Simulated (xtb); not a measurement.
**GFN2-xTB run of CH9BN2Si (SMILES NBCN[SiH3])**

What is the energy change on altering one bond length of CH9BN2Si at GFN2-xTB? 

The calculation is run with xtb 6.7.1.

17 further runs of the same task are left out: 17 set aside as unsound or not needed.

### Step 1. The system as given

CH9BN2Si: 14 atoms, total charge 0, spin state singlet. As SMILES, `NBCN[SiH3]`. Geometry: relaxed at GFN2-xTB. This is one conformer, not always the lowest.

Bond lengths: N1–B2 1.376 Å, B2–C3 1.596 Å, C3–N4 1.460 Å, N4–Si5 1.711 Å, N1–H6 1.006 Å, N1–H7 1.008 Å, B2–H8 1.171 Å, C3–H9 1.094 Å, C3–H10 1.100 Å, N4–H11 1.009 Å, Si5–H12 1.464 Å, Si5–H13 1.465 Å, Si5–H14 1.475 Å. Some angles: N1–B2–C3 118.1°, B2–C3–N4 113.2°, C3–N4–Si5 124.6°, N1–B2–H8 120.5°, C3–B2–H8 121.5°, B2–N1–H6 125.6°, B2–N1–H7 120.9°, B2–C3–H9 108.9°, B2–C3–H10 111.6°, N4–C3–H9 107.2°.

### Step 2. Energy and forces at GFN2-xTB

The input, xcontrol:

```
$chrg 0
$spin 0
$end
```

The input, coord:

```
$coord angs
    -0.8350600     1.6674100     1.2544500  N
    -1.6077500     0.7238500     0.6170300  B
    -0.8688100    -0.3765600    -0.2724700  C
     0.5237300    -0.0434900    -0.5580900  N
     1.7891300    -1.1876300    -0.6872200  Si
    -1.1790700     2.3972900     1.8544300  H
     0.1700300     1.6515700     1.1770900  H
    -2.7729400     0.7308500     0.7374000  H
    -0.8689500    -1.3273100     0.2682200  H
    -1.4135800    -0.5736600    -1.2075500  H
     0.5854900     0.8056100    -1.0992100  H
     2.9949300    -0.3710100    -0.8403200  H
     1.7789500    -1.9522000     0.5626100  H
     1.7038900    -2.1447200    -1.8063600  H
$end
```

Run with:

```
xtb coord --json -I xcontrol --grad --gfn2 > out.txt 2> xtb.err
```

Standard output:

```text
* xtb version 6.7.1
[...]
          :  # basis functions                  35          :
[...]
          :  # electrons                        30          :
[...]
          :  Hamiltonian                  GFN2-xTB          :
[...]
          :  net charge                          0          :
          :  unpaired electrons                  0          :
[...]
   *** convergence criteria satisfied after 13 iterations ***
[...]
         ::                     SUMMARY                     ::
         :::::::::::::::::::::::::::::::::::::::::::::::::::::
         :: total energy             -15.576667909932 Eh    ::
         :: gradient norm              0.000758568350 Eh/a0 ::
         :: HOMO-LUMO gap              4.641569352809 eV    ::
         ::.................................................::
         :: SCC energy               -15.767851441038 Eh    ::
         :: -> isotropic ES            0.049155129407 Eh    ::
         :: -> anisotropic ES          0.008752412452 Eh    ::
         :: -> anisotropic XC          0.007123349806 Eh    ::
         :: -> dispersion             -0.008202238627 Eh    ::
         :: repulsion energy           0.191183531106 Eh    ::
         :: add. restraining           0.000000000000 Eh    ::
         :: total charge              -0.000000000000 e     ::
         :::::::::::::::::::::::::::::::::::::::::::::::::::::
[...]
        15        2.0000           -0.3472735              -9.4498 (HOMO)
        16                         -0.1766990              -4.8082 (LUMO)
[...]
     #   Z          covCN         q      C6AA      α(0)
     1   7 N        2.562    -0.312    28.050     7.866
     2   5 B        2.676     0.235    18.012     7.134
     3   6 C        3.678    -0.068    22.041     6.725
     4   7 N        2.588    -0.335    28.633     7.947
     5  14 Si       3.599     0.456    99.215    19.132
     6   1 H        0.860     0.157     1.352     1.821
     7   1 H        0.860     0.173     1.254     1.754
     8   1 H        0.939    -0.108     5.827     3.774
     9   1 H        0.924     0.024     2.673     2.557
    10   1 H        0.923     0.007     2.943     2.683
    11   1 H        0.861     0.132     1.533     1.939
    12   1 H        0.918    -0.132     6.823     4.085
    13   1 H        0.918    -0.115     6.120     3.869
    14   1 H        0.915    -0.114     6.086     3.859
[...]
molecular dipole:
                 x           y           z       tot (Debye)
 q only:       -0.043       0.608       0.317
   full:       -0.012       0.683       0.192       1.804
molecular quadrupole (traceless):
[...]
          | TOTAL ENERGY              -15.576667909932 Eh   |
          | GRADIENT NORM               0.000758568350 Eh/α |
          | HOMO-LUMO GAP               4.641569352809 eV   |
           -------------------------------------------------
[...]
```

Standard error:

```text
normal termination of xtb
```

Wall time 0.037 s (1 thread of AMD EPYC 9R45 (Zen 5), shared host).

### Step 3. The distorted shape at the same level

The input, input.xyz:

```xyz
14
start
N     -0.83495     2.42798     0.82192
B     -1.60764     1.48442     0.18450
C     -0.86870     0.38401    -0.70500
N      0.52384     0.71708    -0.99062
Si     1.78924    -0.42706    -1.11976
H     -1.17896     3.15786     1.42190
H      0.17014     2.41214     0.74456
H     -2.77283     1.49142     0.30486
H     -0.86895    -1.32731     0.26822
H     -1.41347     0.18691    -1.64008
H      0.58560     1.56618    -1.53174
H      2.99504     0.38956    -1.27286
H      1.77906    -1.19163     0.13008
H      1.70400    -1.38415    -2.23890
```

Run with:

```
xtb input.xyz --json --grad --chrg 0 -P 1 | tee run.log
```

Standard output, shortened:

```text
* xtb version 6.7.1
[...]
          :  # basis functions                  35          :
[...]
          :  # electrons                        30          :
[...]
          :  Hamiltonian                  GFN2-xTB          :
[...]
          :  net charge                          0          :
          :  unpaired electrons                  0          :
[...]
   *** convergence criteria satisfied after 13 iterations ***
[...]
         ::                     SUMMARY                     ::
         :::::::::::::::::::::::::::::::::::::::::::::::::::::
         :: total energy             -15.469677323141 Eh    ::
         :: gradient norm              0.072914494761 Eh/a0 ::
         :: HOMO-LUMO gap              2.208674731982 eV    ::
         ::.................................................::
         :: SCC energy               -15.644405114537 Eh    ::
         :: -> isotropic ES            0.049469803652 Eh    ::
         :: -> anisotropic ES          0.009552922094 Eh    ::
         :: -> anisotropic XC          0.008439828074 Eh    ::
         :: -> dispersion             -0.009196388247 Eh    ::
         :: repulsion energy           0.174727791395 Eh    ::
         :: add. restraining           0.000000000000 Eh    ::
         :: total charge               0.000000000000 e     ::
         :::::::::::::::::::::::::::::::::::::::::::::::::::::
[...]
        15        2.0000           -0.3563252              -9.6961 (HOMO)
        16                         -0.2751579              -7.4874 (LUMO)
[...]
molecular dipole:
                 x           y           z       tot (Debye)
 q only:        0.150       1.099       0.059
   full:        0.152       1.166      -0.092       2.998
molecular quadrupole (traceless):
[...]
          | TOTAL ENERGY              -15.469677323141 Eh   |
          | GRADIENT NORM               0.072914494761 Eh/α |
          | HOMO-LUMO GAP               2.208674731982 eV   |
           -------------------------------------------------
[...]
```

Standard error:

```text
normal termination of xtb
```

Run time: 0.03 s. Hardware: 1 thread of AMD EPYC 9R45 (Zen 5), shared host.

### Step 4. Summary of results

At GFN2-xTB:

| quantity | value |
| --- | --- |
| first shape: total energy | -15.57667 Eh |
| first shape: dipole moment | 1.80 D |
| first shape: HOMO energy | -9.45 eV |
| first shape: LUMO energy | -4.81 eV |
| first shape: HOMO–LUMO gap | 4.64 eV |
| first shape: dispersion energy | -21.53 kJ/mol |
| first shape: largest force on an atom | 0.020 eV/Å |
| first shape: mean polarisability (D4 model) | 75.1 bohr³ |
| distorted shape: total energy | -15.46968 Eh |
| distorted shape: dipole moment | 3.00 D |
| distorted shape: HOMO energy | -9.70 eV |
| distorted shape: LUMO energy | -7.49 eV |
| distorted shape: HOMO–LUMO gap | 2.21 eV |
| distorted shape: dispersion energy | -24.15 kJ/mol |
| distorted shape: largest force on an atom | 3.205 eV/Å |
| distorted shape: mean polarisability (D4 model) | 81.2 bohr³ |
| energy change with the C3–H9 bond stretched from 1.094 to 1.969 Å | 2.911 eV |

What this shows: With the C3–H9 bond stretched from 1.094 to 1.969 Å the energy rises by 2.91 eV (281 kJ/mol). Mulliken charges (first shape) run from -0.33 on N4 to +0.46 on Si5. Mulliken charges (distorted shape) run from -0.33 on N4 to +0.46 on Si5.
